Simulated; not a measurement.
# triplet CH6O3Sn: levels of theory compared

Wanted: a comparison of 6 runs (U-revPBE/def2-SVP, U-wB97M-V/def2-SVP, U-wB97X/def2-SVP, UB3LYP/def2-SVP, UPBE0/def2-SVP, USVWN5/def2-SVP) of triplet CH6O3Sn. 

Program for the calculation: unnamed code.

34 further runs of the same task are left out: 34 set aside as unsound or not needed.

### 1 The molecule

CH6O3Sn: 11 atoms, total charge 0, spin state triplet. As SMILES of the parent species, `C[Sn](O)(O)O`. The coordinates come from a PBE0-D4/def2-TZVP relaxation. This is one conformer, not always the lowest. That shape belongs to the parent species and isn't relaxed for this state.

Bond lengths: C1–Sn2 2.109 Å, Sn2–O3 1.959 Å, Sn2–O4 1.959 Å, Sn2–O5 1.959 Å, C1–H6 1.089 Å, C1–H7 1.089 Å, C1–H8 1.089 Å, O3–H9 0.961 Å, O4–H10 0.961 Å, O5–H11 0.961 Å. Some angles: C1–Sn2–O3 112.6°, C1–Sn2–O4 112.6°, C1–Sn2–O5 112.6°, O3–Sn2–O4 106.2°, O3–Sn2–O5 106.2°, O4–Sn2–O5 106.2°, Sn2–C1–H6 109.0°, Sn2–C1–H7 109.1°, Sn2–C1–H8 109.0°, Sn2–O3–H9 111.8°.

### 2 The energy at U-revPBE/def2-SVP (core potential) (run 1)

Contents of in.yaml:

```yaml
crystal:
  periodic: [false, false, false]
  atoms:
    - {symbol: C, position_ang: [-1.634780, 0.821450, 0.161210]}
    - {symbol: Sn, position_ang: [0.242220, -0.121540, -0.023890]}
    - {symbol: O, position_ang: [0.658370, -1.274060, 1.505120]}
    - {symbol: O, position_ang: [1.718000, 1.160190, -0.160160]}
    - {symbol: O, position_ang: [0.358560, -1.259930, -1.614460]}
    - {symbol: H, position_ang: [-1.512400, 1.751180, 0.714920]}
    - {symbol: H, position_ang: [-2.026840, 1.031120, -0.832930]}
    - {symbol: H, position_ang: [-2.314250, 0.158830, 0.695300]}
    - {symbol: H, position_ang: [1.532360, -1.093390, 1.861260]}
    - {symbol: H, position_ang: [2.293460, 0.964390, -0.904370]}
    - {symbol: H, position_ang: [0.685300, -2.138250, -1.402000]}
basis:
  gaussian: {orbitals: def2-SVP}
magnetization: {spin_polarized: true, initial_magnetization: 2}
hamiltonian: {xc: {name: revPBE}}
accuracy: high
output: {orbitals: {seedname: orbitals}}
```

Run with:

```sh
$ dft run in.yaml --threads 1 --pin off --max-ram 3480MiB --events-out events.jsonl --progress --plain --runs-dir runs
```

Output:

```text
Warning: RAYON_NUM_THREADS=1 ignored (pool sized by the plan → 1); use --threads N
Functional definition: revPBE
  name "revPBE"
  parameter kappa = 1.245
  parameter beta = 0.06672455060314922
  exchange = pbe_x(kappa = kappa, mu = beta*pi^2/3)
  correlation = pbe_c(beta = beta)
2647 factors; integrals over basis functions are off by at most 1.1e-8 eV
mean field evaluation 1: about -13079.6164 eV, gradient 6.5e1 eV
mean field evaluation 2: about -13038.8563 eV, gradient 1.2e2 eV
mean field evaluation 4: about -13090.9746 eV, gradient 3.0e1 eV
mean field evaluation 8: about -13093.8939 eV, gradient 2.1e1 eV
mean field evaluation 16: about -13096.5022 eV, gradient 1.2e-5 eV
mean field evaluation 32: about -13092.3330 eV, gradient 1.3e1 eV
mean field evaluation 64: about -13095.6766 eV, gradient 6.8e0 eV
mean field -13096.50217171 eV, -481.2875776824 hartree, gradient 5.2e-8 eV, S^2 2.003519; 6 other end points of the search recorded, 0 dependent functions left out
reference -13096.50217730 eV, -481.2875778877 hartree; 30, 28 occupied and 82, 84 virtual orbitals, 2647 factors
Total energy: -13096.50217730 eV, -481.2875778877 hartree
```

It took 16 s on 1 thread of AMD EPYC 9R45 (Zen 5), shared host; peak memory 0.49 GiB.

### 3 The energy at U-wB97M-V/def2-SVP (core potential) (run 2)

Contents of input.yaml:

```yaml
crystal:
  periodic: [false, false, false]
  atoms:
    - {symbol: C, position_ang: [-1.634780, 0.821450, 0.161210]}
    - {symbol: Sn, position_ang: [0.242220, -0.121540, -0.023890]}
    - {symbol: O, position_ang: [0.658370, -1.274060, 1.505120]}
    - {symbol: O, position_ang: [1.718000, 1.160190, -0.160160]}
    - {symbol: O, position_ang: [0.358560, -1.259930, -1.614460]}
    - {symbol: H, position_ang: [-1.512400, 1.751180, 0.714920]}
    - {symbol: H, position_ang: [-2.026840, 1.031120, -0.832930]}
    - {symbol: H, position_ang: [-2.314250, 0.158830, 0.695300]}
    - {symbol: H, position_ang: [1.532360, -1.093390, 1.861260]}
    - {symbol: H, position_ang: [2.293460, 0.964390, -0.904370]}
    - {symbol: H, position_ang: [0.685300, -2.138250, -1.402000]}
basis:
  gaussian:
    orbitals: def2-SVP
output: {orbitals: {seedname: orbitals}}
magnetization:
  spin_polarized: true
  initial_magnetization: 2
hamiltonian:
  xc: {name: wB97M-V}
accuracy: high
```

Run with:

```sh
$ dft run input.yaml --threads 1 --pin off --max-ram 3480MiB --events-out events.jsonl --progress --plain --runs-dir runs
```

Output, cut to the lines that bear on the results:

```text
Warning: RAYON_NUM_THREADS=1 ignored (pool sized by the plan → 1); use --threads N
Functional definition: wB97M-V
  name "wB97M-V"
[...]
  gx(w, u) = 1 - cx + cx01*u + cx10*w
  gss(w, u) = css00 + css04*u^4 + css10*w + css20*w^2 + css43*w^4*u^3
  gos(w, u) = cos00 + cos10*w + (cos20 + cos21*u)*w^2 + (cos60 + cos61*u)*w^6
[...]
      + integral(e_c_pw_mod_opposite_spin*gos(b97_w_opposite, b97_u_opposite)) + vv10(b, c)
2647 factors; integrals over basis functions are off by at most 1.1e-8 eV
452 factors; integrals over basis functions are off by at most 2.5e-9 eV
[...]
mean field -13092.29700949 eV, -481.1330408212 hartree, gradient 1.5e-8 eV, S^2 2.018047; 6 other end points of the search recorded, 0 dependent functions left out
reference -13092.29701470 eV, -481.1330410125 hartree; 30, 28 occupied and 82, 84 virtual orbitals, 2647 factors
Total energy: -13092.29701470 eV, -481.1330410125 hartree
```

Run time: 2.5 min. Hardware: 1 thread of AMD EPYC 9R45 (Zen 5), shared host; peak memory 1.6 GiB.

Run 3 isn't shown in full; the table further down has it.

### 4 The energy at UB3LYP/def2-SVP (core potential) (run 4)

Contents of input.yaml:

```yaml
crystal:
  periodic: [false, false, false]
  atoms:
    - symbol: C
      position_ang: [-1.634780, 0.821450, 0.161210]
    - symbol: Sn
      position_ang: [0.242220, -0.121540, -0.023890]
    - symbol: O
      position_ang: [0.658370, -1.274060, 1.505120]
    - symbol: O
      position_ang: [1.718000, 1.160190, -0.160160]
    - symbol: O
      position_ang: [0.358560, -1.259930, -1.614460]
    - symbol: H
      position_ang: [-1.512400, 1.751180, 0.714920]
    - symbol: H
      position_ang: [-2.026840, 1.031120, -0.832930]
    - symbol: H
      position_ang: [-2.314250, 0.158830, 0.695300]
    - symbol: H
      position_ang: [1.532360, -1.093390, 1.861260]
    - symbol: H
      position_ang: [2.293460, 0.964390, -0.904370]
    - symbol: H
      position_ang: [0.685300, -2.138250, -1.402000]
basis:
  gaussian: {orbitals: def2-SVP}
magnetization: {spin_polarized: true, initial_magnetization: 2}
hamiltonian: {xc: {name: B3LYP}}
accuracy: high
output: {orbitals: {seedname: orbitals}}
```

Run with:

```sh
$ dft run input.yaml --threads 1 --pin off --max-ram 3480MiB --events-out events.jsonl --progress --plain --runs-dir runs
```

Output:

```text
Warning: RAYON_NUM_THREADS=1 ignored (pool sized by the plan → 1); use --threads N
Functional definition: B3LYP
  name "B3LYP"
  parameter a0 = 0.2
  parameter ax = 0.72
  parameter ac = 0.81
  exchange = (1 - a0 - ax)*slater_x + ax*b88_x + a0*exact_x
  correlation = (1 - ac)*vwn_rpa_c + ac*lyp_c
2647 factors; integrals over basis functions are off by at most 1.1e-8 eV
mean field evaluation 1: about -13084.3789 eV, gradient 6.2e1 eV
mean field evaluation 2: about -13060.4508 eV, gradient 1.0e2 eV
mean field evaluation 4: about -13098.5164 eV, gradient 8.0e0 eV
mean field evaluation 8: about -13099.0558 eV, gradient 1.3e0 eV
mean field evaluation 16: about -13099.0642 eV, gradient 4.8e-3 eV
mean field evaluation 32: about -13099.0642 eV, gradient 3.0e-6 eV
mean field -13099.06423607 eV, -481.3817318109 hartree, gradient 6.9e-8 eV, S^2 2.011234; 6 other end points of the search recorded, 0 dependent functions left out
reference -13099.06428338 eV, -481.3817335496 hartree; 30, 28 occupied and 82, 84 virtual orbitals, 2647 factors
Total energy: -13099.06428338 eV, -481.3817335496 hartree
```

Run time: 16 s. Hardware: 1 thread of AMD EPYC 9R45 (Zen 5), shared host; peak memory 0.7 GiB.

Run 5 isn't shown in full; the table further down has it.

### 5 The energy at USVWN5/def2-SVP (core potential) (run 6)

Contents of job.yaml:

```yaml
crystal:
  periodic: [false, false, false]
  atoms:
    - {symbol: C, position_ang: [-1.634780, 0.821450, 0.161210]}
    - {symbol: Sn, position_ang: [0.242220, -0.121540, -0.023890]}
    - {symbol: O, position_ang: [0.658370, -1.274060, 1.505120]}
    - {symbol: O, position_ang: [1.718000, 1.160190, -0.160160]}
    - {symbol: O, position_ang: [0.358560, -1.259930, -1.614460]}
    - {symbol: H, position_ang: [-1.512400, 1.751180, 0.714920]}
    - {symbol: H, position_ang: [-2.026840, 1.031120, -0.832930]}
    - {symbol: H, position_ang: [-2.314250, 0.158830, 0.695300]}
    - {symbol: H, position_ang: [1.532360, -1.093390, 1.861260]}
    - {symbol: H, position_ang: [2.293460, 0.964390, -0.904370]}
    - {symbol: H, position_ang: [0.685300, -2.138250, -1.402000]}
basis:
  gaussian: {orbitals: def2-SVP}
output: {orbitals: {seedname: orbitals}}
hamiltonian: {xc: {name: SVWN5}}
magnetization: {spin_polarized: true, initial_magnetization: 2}
total_charge: 0
accuracy: high
```

Run with:

```sh
$ dft run job.yaml --threads 1 --pin off --max-ram 3480MiB --events-out events.jsonl --progress --plain --runs-dir runs
```

Output:

```text
Warning: RAYON_NUM_THREADS=1 ignored (pool sized by the plan → 1); use --threads N
Functional definition: SVWN5
  name "SVWN5"
  exchange = slater_x
  correlation = vwn5_c
2647 factors; integrals over basis functions are off by at most 1.1e-8 eV
mean field evaluation 1: about -13016.4052 eV, gradient 6.7e1 eV
mean field evaluation 2: about -12971.9512 eV, gradient 1.2e2 eV
mean field evaluation 4: about -13027.9157 eV, gradient 3.2e1 eV
mean field evaluation 8: about -13031.9205 eV, gradient 2.1e1 eV
mean field evaluation 16: about -13034.2491 eV, gradient 5.5e-6 eV
mean field evaluation 32: about -13033.7032 eV, gradient 4.9e0 eV
mean field evaluation 64: about -13034.0285 eV, gradient 1.9e0 eV
mean field -13034.24912528 eV, -478.9998204225 hartree, gradient 2.1e-8 eV, S^2 2.002547; 6 other end points of the search recorded, 0 dependent functions left out
reference -13034.24912938 eV, -478.9998205735 hartree; 30, 28 occupied and 82, 84 virtual orbitals, 2647 factors
Total energy: -13034.24912938 eV, -478.9998205735 hartree
```

Run time: 7.5 s. Hardware: 1 thread of AMD EPYC 9R45 (Zen 5), shared host; peak memory 0.45 GiB.

### 6 All runs side by side

```
run                                level  energy (Eh)  HOMO energy (eV)   ⟨S²⟩  wall time
  1   U-revPBE/def2-SVP (core potential)  -481.287578             -1.65  2.004       16 s
  2  U-wB97M-V/def2-SVP (core potential)  -481.133041             -4.17  2.018    2.5 min
  3    U-wB97X/def2-SVP (core potential)  -481.252373             -4.18  2.021    1.8 min
  4     UB3LYP/def2-SVP (core potential)  -481.381734             -2.38  2.011       16 s
  5      UPBE0/def2-SVP (core potential)  -481.018359             -2.44  2.013       23 s
  6     USVWN5/def2-SVP (core potential)  -478.999821             -1.91  2.003      7.5 s
```

### 7 Summary of results

```
                                 quantity          value
                      run 6: total energy  -478.99982 Eh
run 6: HOMO energy (highest over α and β)       -1.91 eV
                              run 6: ⟨S²⟩          2.003
```

What this shows: Totals of different functionals can't be ranked against each other. All runs together took 5.4 min, the longest 2.5 min.
